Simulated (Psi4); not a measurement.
# CCSD/def2-TZVPPD run of BrCl (bromine chloride), part 2 of 2

Psi4 1.11.

### 3 The doublet anion at the same level

File brcl.json:

```json
{
  "schema_name": "qcschema_input",
  "schema_version": 1,
  "molecule": {
    "schema_name": "qcschema_molecule",
    "schema_version": 2,
    "symbols": ["Cl", "Br"],
    "geometry": [0.0, 0.0, 0.0, 0.0, 0.0, 4.03657783],
    "molecular_charge": -1,
    "molecular_multiplicity": 2,
    "fix_symmetry": "c1",
    "fix_com": true,
    "fix_orientation": true
  },
  "driver": "energy",
  "model": {
    "method": "ccsd",
    "basis": "def2-TZVPPD"
  },
  "keywords": {
    "reference": "uhf",
    "puream": true,
    "e_convergence": 1e-09,
    "d_convergence": 1e-08,
    "scf_type": "pk",
    "num_frozen_docc": 14,
    "maxiter": 100
  }
}
```

Run with:

```bash
$ psi4 --qcschema brcl.json -n 1 --memory 1600MB
```

stdout:

```text
Psi4 1.11 release

   => Loading Basis Set <=

    Name: DEF2-TZVPPD
    Role: ORBITAL
    Keyword: BASIS

         ---------------------------------------------------------
                                   SCF
                              UHF Reference
                        1 Threads,   1525 MiB Core
         ---------------------------------------------------------

  ==> Geometry <==

    Molecular point group: c1
    Full point group: C_inf_v

    Geometry (in Bohr), charge = -1, multiplicity = 2:

       Center              X                  Y                   Z               Mass
    ------------   -----------------  -----------------  -----------------  -----------------
         CL           0.000000000000     0.000000000000     0.000000000000    34.968852682000
         BR           0.000000000000     0.000000000000     4.036577830000    78.918337600000

  Running in c1 symmetry.

  Rotational constants: A = ************  B =      0.04682  C =      0.04682 [cm^-1]
  Rotational constants: A = ************  B =   1403.49330  C =   1403.49330 [MHz]
  Nuclear repulsion =  147.402087872042841

  Charge       = -1
  Multiplicity = 2
  Electrons    = 53
  Nalpha       = 27
  Nbeta        = 26

  ==> Algorithm <==

  SCF Algorithm Type is PK.
  DIIS enabled.
  MOM disabled.
  Fractional occupation disabled.
  Guess Type is SAD.
  Energy threshold   = 1.00e-09
  Density threshold  = 1.00e-08
  Integral threshold = 1.00e-12

  ==> Primary Basis <==

  Basis Set: DEF2-TZVPPD
    Blend: DEF2-TZVPPD
    Number of shells: 36
    Number of basis functions: 108
    Number of Cartesian functions: 123
    Spherical Harmonics?: true
    Max angular momentum: 3

  ==> Integral Setup <==

  Using in-core PK algorithm.
   Calculation information:
      Number of atoms:                   2
      Number of AO shells:              36
      Number of primitives:             72
      Number of atomic orbitals:       123
      Number of basis functions:       108

      Integral cutoff                 1.00e-12
      Number of threads:                 1

  Performing in-core PK
  Using 34650882 doubles for integral storage.
  We computed 203359 shell quartets total.
  Whereas there are 222111 unique shell quartets.

  ==> DiskJK: Disk-Based J/K Matrices <==

    J tasked:                  Yes
    K tasked:                  Yes
    wK tasked:                  No
    Memory [MiB]:             1144
    Schwarz Cutoff:          1E-12

  Minimum eigenvalue in the overlap matrix is 1.8434694232E-03.
  Reciprocal condition number of the overlap matrix is 4.0091817792E-04.
    Using symmetric orthogonalization.

  ==> Pre-Iterations <==

  SCF Guess: Superposition of Atomic Densities via on-the-fly atomic UHF (no occupation information).

   -------------------------
    Irrep   Nso     Nmo
   -------------------------
     A        108     108
   -------------------------
    Total     108     108
   -------------------------

  ==> Iterations <==

                        Total Energy        Delta E     RMS |[F,P]|

   @UHF iter SAD: -3029.99988445615736   -3.03000e+03   0.00000e+00
   @UHF iter   1: -3031.66100557301388   -1.66112e+00   1.16170e-02 ADIIS/DIIS
   @UHF iter   2: -3031.85075288167718   -1.89747e-01   6.71014e-03 ADIIS/DIIS
   @UHF iter   3: -3031.92252085619748   -7.17680e-02   3.95414e-04 ADIIS/DIIS
   @UHF iter   4: -3031.92330160394931   -7.80748e-04   1.13816e-04 ADIIS/DIIS
   @UHF iter   5: -3031.92347456828611   -1.72964e-04   4.20733e-05 DIIS
   @UHF iter   6: -3031.92351344753979   -3.88793e-05   1.55815e-05 DIIS
   @UHF iter   7: -3031.92351987106804   -6.42353e-06   7.42542e-06 DIIS
   @UHF iter   8: -3031.92352158140147   -1.71033e-06   3.34120e-06 DIIS
   @UHF iter   9: -3031.92352197728223   -3.95881e-07   1.24583e-06 DIIS
   @UHF iter  10: -3031.92352202363236   -4.63501e-08   3.85214e-07 DIIS
   @UHF iter  11: -3031.92352202771190   -4.07954e-09   1.05349e-07 DIIS
   @UHF iter  12: -3031.92352202803158   -3.19687e-10   3.69557e-08 DIIS
   @UHF iter  13: -3031.92352202807342   -4.18368e-11   1.32462e-08 DIIS
   @UHF iter  14: -3031.92352202807933   -5.91172e-12   4.21387e-09 DIIS
  Energy and wave function converged.

  ==> Post-Iterations <==

   @Spin Contamination Metric:   1.463503068E-02
   @S^2 Expected:                7.500000000E-01
   @S^2 Observed:                7.646350307E-01
   @S   Expected:                5.000000000E-01
   @S   Observed:                5.000000000E-01

    Orbital Energies [Eh]
    ---------------------

    Alpha Occupied:

       1A   -489.792519     2A   -104.593225     3A    -64.934795
       4A    -58.292062     5A    -58.287873     6A    -58.287873
       7A    -10.324255     8A     -9.610822     9A     -7.798367
[... 5 lines of this table left out ...]
      25A     -0.173884    26A     -0.173884    27A     -0.055647

    Alpha Virtual:

      28A      0.189370    29A      0.212036    30A      0.212036
      31A      0.216914    32A      0.246028    33A      0.246028
      34A      0.304045    35A      0.382543    36A      0.382543
[... 23 lines of this table left out ...]
     106A     11.800030   107A     12.115258   108A     25.990408

    Beta Occupied:

       1A   -489.789731     2A   -104.586114     3A    -64.932777
       4A    -58.286790     5A    -58.286790     6A    -58.285782
       7A    -10.316493     8A     -9.604738     9A     -7.782494
[... 5 lines of this table left out ...]
      25A     -0.158910    26A     -0.158910

    Beta Virtual:

      27A      0.178956    28A      0.213244    29A      0.213244
      30A      0.222309    31A      0.247797    32A      0.247797
      33A      0.298544    34A      0.306691    35A      0.382193
[... 23 lines of this table left out ...]
     105A     11.804373   106A     11.804373   107A     12.133653
     108A     26.000411

    Final Occupation by Irrep:
              A
    DOCC [    26 ]
    SOCC [     1 ]
    NA   [    27 ]
    NB   [    26 ]

  @UHF Final Energy: -3031.92352202807933

   => Energetics <=

    Nuclear Repulsion Energy =            147.4020878720428414
    One-Electron Energy =               -4525.1435701225309458
    Two-Electron Energy =                1345.8179602224083737
    Total Energy =                      -3031.9235220280797876

  UHF NO Occupations:
  HONO-2 :   25  A 1.9989855
  HONO-1 :   26  A 1.9951949
  HONO-0 :   27  A 1.0000000
  LUNO+0 :   28  A 0.0048051
  LUNO+1 :   29  A 0.0010145
  LUNO+2 :   30  A 0.0003341
  LUNO+3 :   31  A 0.0003341

Computation Completed

Properties will be evaluated at   0.000000,   0.000000,   0.000000 [a0]

Properties computed using the SCF density matrix

 Multipole Moments:

 ------------------------------------------------------------------------------------
     Multipole            Electronic (a.u.)      Nuclear  (a.u.)        Total (a.u.)
 ------------------------------------------------------------------------------------

 L = 1.  Multiply by 2.5417464519 to convert [e a0] to [Debye]
 Dipole X            :          0.0000000            0.0000000            0.0000000
 Dipole Y            :          0.0000000            0.0000000            0.0000000
 Dipole Z            :       -143.5511804          141.2802240           -2.2709563
 Magnitude           :                                                    2.2709563

 ------------------------------------------------------------------------------------

	total time  =          2 seconds =       0.03 minutes
 MINTS: Wrapper to libmints.

   Calculation information:
      Number of threads:                 1
      Number of atoms:                   2
      Number of AO shells:              36
      Number of SO shells:              36
      Number of primitives:             72
      Number of atomic orbitals:       123
      Number of basis functions:       108

      Number of irreps:                  1
      Integral cutoff                 1.00e-12
      Number of functions per irrep: [ 108 ]

 OEINTS: Overlap, kinetic, potential, dipole, and quadrupole integrals
         stored in file 35.

      Computing two-electron integrals...done
      Computed 3318530 non-zero two-electron integrals.
        Stored in file 33.

	Wfn Parameters:
	--------------------
	Wavefunction         = CCSD
	Number of irreps     = 1
	Number of MOs        = 108
	Number of active MOs = 94
	AO-Basis             = NONE
	Semicanonical        = false
	Reference            = UHF
	Print Level          = 1

	IRREP	# MOs	# FZDC	# DOCC	# SOCC	# VIRT	# FZVR
	-----	-----	------	------	------	------	------
	 A	   108	    14	    12	    1	    81	    0
	Transforming integrals...
	IWL integrals will be deleted.
	(OO|OO)...
	Presorting SO-basis two-electron integrals.
	Sorting File: SO Ints (nn|nn) nbuckets = 1
	Constructing frozen core operators
	Starting AA/AB first half-transformation.
	Sorting AA/AB half-transformed integrals.
	Starting BB first half-transformation.
	Sorting BB half-transformed integrals.
	First half integral transformation complete.
	Starting AA second half-transformation.
	Starting AB second half-transformation.
	Starting BB second half-transformation.
	Two-electron integral transformation complete.
	(OO|OV)...
	Starting AA second half-transformation.
	Starting AB second half-transformation.
	Starting BB second half-transformation.
	Two-electron integral transformation complete.
	(OO|VV)...
	Starting AA second half-transformation.
	Starting AB second half-transformation.
	Starting BB second half-transformation.
	Two-electron integral transformation complete.
	(OV|OO)...
	Starting AA/AB first half-transformation.
	Sorting AA/AB half-transformed integrals.
	Starting BB first half-transformation.
	Sorting BB half-transformed integrals.
	First half integral transformation complete.
	Starting AA second half-transformation.
	Starting AB second half-transformation.
	Starting BB second half-transformation.
	Two-electron integral transformation complete.
	(OV|OV)...
	Starting AA second half-transformation.
	Starting AB second half-transformation.
	Starting BB second half-transformation.
	Two-electron integral transformation complete.
	(OV|VV)...
	Starting AA second half-transformation.
	Starting AB second half-transformation.
	Starting BB second half-transformation.
	Two-electron integral transformation complete.
	(VV|OO)...
	Starting AA/AB first half-transformation.
	Sorting AA/AB half-transformed integrals.
	Starting BB first half-transformation.
	Sorting BB half-transformed integrals.
	First half integral transformation complete.
	Starting AA second half-transformation.
	Starting AB second half-transformation.
	Starting BB second half-transformation.
	Two-electron integral transformation complete.
	(VV|OV)...
	Starting AA second half-transformation.
	Starting AB second half-transformation.
	Starting BB second half-transformation.
	Two-electron integral transformation complete.
	(VV|VV)...
	Starting AA second half-transformation.
	Starting AB second half-transformation.
	Starting BB second half-transformation.
	Two-electron integral transformation complete.
	Frozen core energy     =  -2979.63424305637818

	Size of irrep 0 of <AB|CD> integrals:     10.498 (MW) /     83.981 (MB)
	Total:                                    10.498 (MW) /     83.981 (MB)

	Size of irrep 0 of <ab|cd> integrals:     11.029 (MW) /     88.232 (MB)
	Total:                                    11.029 (MW) /     88.232 (MB)

	Size of irrep 0 of <Ab|Cd> integrals:     44.116 (MW) /    352.929 (MB)
	Total:                                    44.116 (MW) /    352.929 (MB)

	Size of irrep 0 of <IA|BC> integrals:      6.909 (MW) /     55.270 (MB)
	Total:                                     6.909 (MW) /     55.270 (MB)

	Size of irrep 0 of <ia|bc> integrals:      6.616 (MW) /     52.931 (MB)
	Total:                                     6.616 (MW) /     52.931 (MB)

	Size of irrep 0 of <Ia|Bc> integrals:      7.080 (MW) /     56.643 (MB)
	Total:                                     7.080 (MW) /     56.643 (MB)

	Size of irrep 0 of <iA|bC> integrals:      6.456 (MW) /     51.648 (MB)
	Total:                                     6.456 (MW) /     51.648 (MB)

	Size of irrep 0 of tIjAb amplitudes:       1.036 (MW) /      8.289 (MB)
	Total:                                     1.036 (MW) /      8.289 (MB)

	Nuclear Rep. energy          =    147.40208787204284
	SCF energy                   =  -3031.92352202807933
	One-electron energy          =   -364.09082525327540
	Two-electron (AA) energy     =     39.43724775336599
	Two-electron (BB) energy     =     35.31259870552179
	Two-electron (AB) energy     =     89.64961195064281
	Two-electron energy          =    164.39945840953061
	Reference energy             =  -3031.92352202808024

	total time  =         12 seconds =       0.20 minutes
            **************************
            *                        *
            *        CCENERGY        *
            *                        *
            **************************

    Nuclear Rep. energy (wfn)     =  147.402087872042841
    SCF energy          (wfn)     = -3031.923522028079333
    Reference energy    (file100) = -3031.923522028080242

    Input parameters:
    -----------------
    Wave function   =     CCSD
    Reference wfn   =     UHF
    Brueckner       =     No
    Memory (Mbytes) =     1600.0
    Maxiter         =    100
    R_Convergence   =     1.0e-07
    E_Convergence   =     1.0e-09
    Restart         =     Yes
    DIIS            =     Yes
    AO Basis        =     NONE
    ABCD            =     NEW
    Cache Level     =     2
    Cache Type      =     LRU
    Print Level     =     1
    Num. of threads =     1
    # Amps to Print =     10
    Print MP2 Amps? =     No
    Analyze T2 Amps =     No
    Print Pair Ener =     No
    Local CC        =     No
    SCS-MP2         =     False
    SCSN-MP2        =     False
    SCS-CCSD        =     False

MP2 correlation energy -0.4851950928379488
                Solving CC Amplitude Equations
                ------------------------------
  Iter             Energy              RMS        T1Diag      D1Diag    New D1Diag    D2Diag
  ----     ---------------------    ---------   ----------  ----------  ----------   --------
     0        -0.485195092837949    0.000e+00    0.000000    0.000000    0.000000    0.000000
     1        -0.491252546047246    6.811e-02    0.009390    0.000000    0.000000    0.000000
     2        -0.501683689105459    1.856e-02    0.010409    0.000000    0.000000    0.000000
[... 14 lines of this table left out ...]
    17        -0.502851486655939    6.078e-08    0.015019    0.000000    0.000000    0.000000

    Iterations converged.

    Largest TIA Amplitudes:
             12   0        -0.0488086006
             12   9         0.0202372823
              7  15         0.0096852395
              7  12         0.0095027695
             12   6        -0.0069006851
              8   4        -0.0065044613
              9   5        -0.0065044613
              7  34         0.0064852945
              7  25         0.0059785349
             10   5        -0.0051401725

    Largest Tia Amplitudes:
              7  26        -0.0140848581
              7  31         0.0107076568
              6  34         0.0106193646
              7   7         0.0104509470
              7  16         0.0088408702
              8  11         0.0082882456
              9  12        -0.0082882456
              8  25         0.0064966059
              9  24        -0.0064966059
              7  34         0.0063184209

    Largest TIJAB Amplitudes:
     11  10  24  23        -0.0161914234
      9   8  29  28         0.0158979228
     10   8  29  28         0.0124161275
     11   9  29  28        -0.0124161275
     10   8  24  23        -0.0111532502
     11   9  24  23         0.0111532502
     11  10  29  28        -0.0109304980
     12  10  12  11        -0.0100106853
     12  11  12  10        -0.0100106853
     12   7  15   0         0.0095085048

    Largest Tijab Amplitudes:
     10   7  24   6         0.0179056752
     11   7  25   6         0.0179056752
     11  10  23  22        -0.0160970291
      9   8  30  29        -0.0157667480
     10   7  12   6         0.0149799037
     11   7  11   6         0.0149799037
     10   8  30  29        -0.0114029714
     11   9  30  29        -0.0114029714
     11  10  30  29        -0.0105419277
     10   8  23  22         0.0102987572

    Largest TIjAb Amplitudes:
      7   7   0   6        -0.0215878999
     12   7  25   6         0.0205466239
      7   7   9   6         0.0179956928
     10   7  21   6         0.0173849044
     11   7  22   6         0.0173849044
     10  10  21  24        -0.0173347906
     11  11  22  25        -0.0173347906
     10   7  11   6         0.0165925536
     11   7  10   6         0.0165925536
     12   7  15   6         0.0165737724

    SCF energy       (wfn)                    = -3031.923522028079333
    Reference energy (file100)                = -3031.923522028080242

    Opposite-spin MP2 correlation energy      =   -0.343055873150056
    Same-spin MP2 correlation energy          =   -0.142139219687893
    Singles MP2 correlation energy            =   -0.000000000000000
    MP2 correlation energy                    =   -0.485195092837949
      * MP2 total energy                      = -3032.408717120918027

    Opposite-spin CCSD correlation energy     =   -0.370495219292838
    Same-spin CCSD correlation energy         =   -0.132356267363100
    Singles CCSD correlation energy           =   -0.000000000000000
    CCSD correlation energy                   =   -0.502851486655939
      * CCSD total energy                     = -3032.426373514736042

    Psi4 run time: 0:01:10.00
```

The result, in JSON:

```text
{
 "driver": "energy",
 "model": {
  "method": "ccsd",
  "basis": "def2-TZVPPD"
 },
 "success": true,
 "return_result": -3032.426373514736,
 "properties": {
  "calcinfo_nbasis": 108,
  "calcinfo_nmo": 108,
  "calcinfo_nalpha": 27,
  "calcinfo_nbeta": 26,
  "calcinfo_natom": 2,
  "nuclear_repulsion_energy": 147.40208787204284,
  "return_energy": -3032.426373514736,
  "scf_one_electron_energy": -4525.143570122531,
  "scf_two_electron_energy": 1345.8179602224084,
  "scf_dipole_moment": [1.571232523246817e-11, 2.719343743442522e-10, -2.2709563200004084],
  "scf_total_energy": -3031.9235220280793,
  "scf_iterations": 14,
  "mp2_same_spin_correlation_energy": -0.14213921968789267,
  "mp2_opposite_spin_correlation_energy": -0.3430558731500561,
  "mp2_singles_energy": -1.5035854331486504e-27,
  "mp2_doubles_energy": -0.48519509283794876,
  "mp2_correlation_energy": -0.48519509283794876,
  "mp2_total_energy": -3032.408717120918,
  "ccsd_same_spin_correlation_energy": -0.13235626736310016,
  "ccsd_opposite_spin_correlation_energy": -0.3704952192928384,
  "ccsd_singles_energy": -5.568916881989507e-17,
  "ccsd_doubles_energy": -0.5028514866559386,
  "ccsd_correlation_energy": -0.5028514866559386,
  "ccsd_total_energy": -3032.426373514736,
  "ccsd_iterations": 17
 }
}
```

Wall time 71 s (1 thread of Intel Xeon 6975P-C (Granite Rapids), shared host); peak memory 1 GiB.

### 4 Summary of results

The summary covers parts 1 to 2.

At CCSD/def2-TZVPPD, 14 core orbitals frozen:

| quantity | value |
| --- | --- |
| singlet BrCl: total energy | -3032.39205 Eh |
| singlet BrCl: HOMO energy (Hartree–Fock orbitals) | -11.49 eV |
| singlet BrCl: LUMO energy (Hartree–Fock orbitals) | 0.22 eV |
| singlet BrCl: HOMO–LUMO gap (Hartree–Fock orbitals) | 11.71 eV |
| singlet BrCl: correlation energy (14 core orbitals frozen) | -488.4 mEh |
| singlet BrCl: T1 diagnostic | 0.007 |
| doublet anion: total energy | -3032.42637 Eh |
| doublet anion: HOMO energy (Hartree–Fock orbitals) (highest over α and β) | -1.51 eV |
| doublet anion: LUMO energy (Hartree–Fock orbitals) (lowest over α and β) | 4.87 eV |
| doublet anion: correlation energy (14 core orbitals frozen) | -502.9 mEh |
| doublet anion: ⟨S²⟩ of the reference determinant | 0.765 |
| doublet anion: T1 diagnostic | 0.015 |
| vertical electron affinity (to the doublet anion) | 0.934 eV |

In words: At fixed nuclei the extra electron is bound by 0.93 eV (21.5 kcal/mol).
